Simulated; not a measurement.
# FeAg: the cost of one run

Computed with an electronic-structure code (DFT PBE, scalar-relativistic, plane waves, PAW, unless a step's input says otherwise).

1 further run of the same task is left out (set aside as unsound or not needed).

### 1 The system as given

It takes space group P4/mmm (No. 123, tetragonal). Conventional cell: a = 2.902 Å, b = 2.902 Å, c = 4.077 Å, α = 90.00°, β = 90.00°, γ = 90.00°. Ti (site symmetry 4/mmm) has 8 Ag at 2.89 Å and 4 Ti at 2.90 Å as nearest neighbours. Around Ag (site symmetry 4/mmm) lie 8 Ti at 2.89 Å and 4 Ag at 2.90 Å.

As a file:

```
CELL_PARAMETERS angstrom
2.90200 0.00000 0.00000
0.00000 2.90200 0.00000
0.00000 0.00000 4.07700
ATOMIC_POSITIONS crystal
Ti 0.50000 0.50000 0.50000
Ag 0.00000 0.00000 0.00000
```

The structure comes from the Crystallography Open Database.

### 2 Substitution of an element, cell strained: Ti → Fe, first probe

The change: Fe takes all sites of Ti, and lengths are scaled by 0.945 as a first guess of the size; strain xx, yy, zz, yz, xz, xy = +3.9, +3.9, +0.9, +0.0, +0.0, +0.0 %.

File input.yaml:

```yaml
crystal:
  lattice:
    - [2.8488766921, 0.0, 0.0]
    - [0.0, 2.8488766921, 0.0]
    - [0.0, 0.0, 3.8867945026]
  atoms:
    - { symbol: Fe, position: [0.5, 0.5, 0.5], spin: 4.0 }
    - { symbol: Ag, position: [0.0, 0.0, 0.0] }
basis:
  ecutwfc: 420
kpoints:
  mp_grid: { grid: [6, 6, 6] }
hamiltonian:
  xc: pbe
scf:
  occupations: { method: gaussian, width: 0.1 }
  lower_state_search: "off"
output:
  forces: true
  stress: true
  eigenvalues: true
  populations: true
magnetization:
  spin_polarized: true
```

Q: Estimate wall time and peak memory on 1 thread of an Arm CPU, shared host.

About 4.7 s, with a peak of 0.3 GiB.
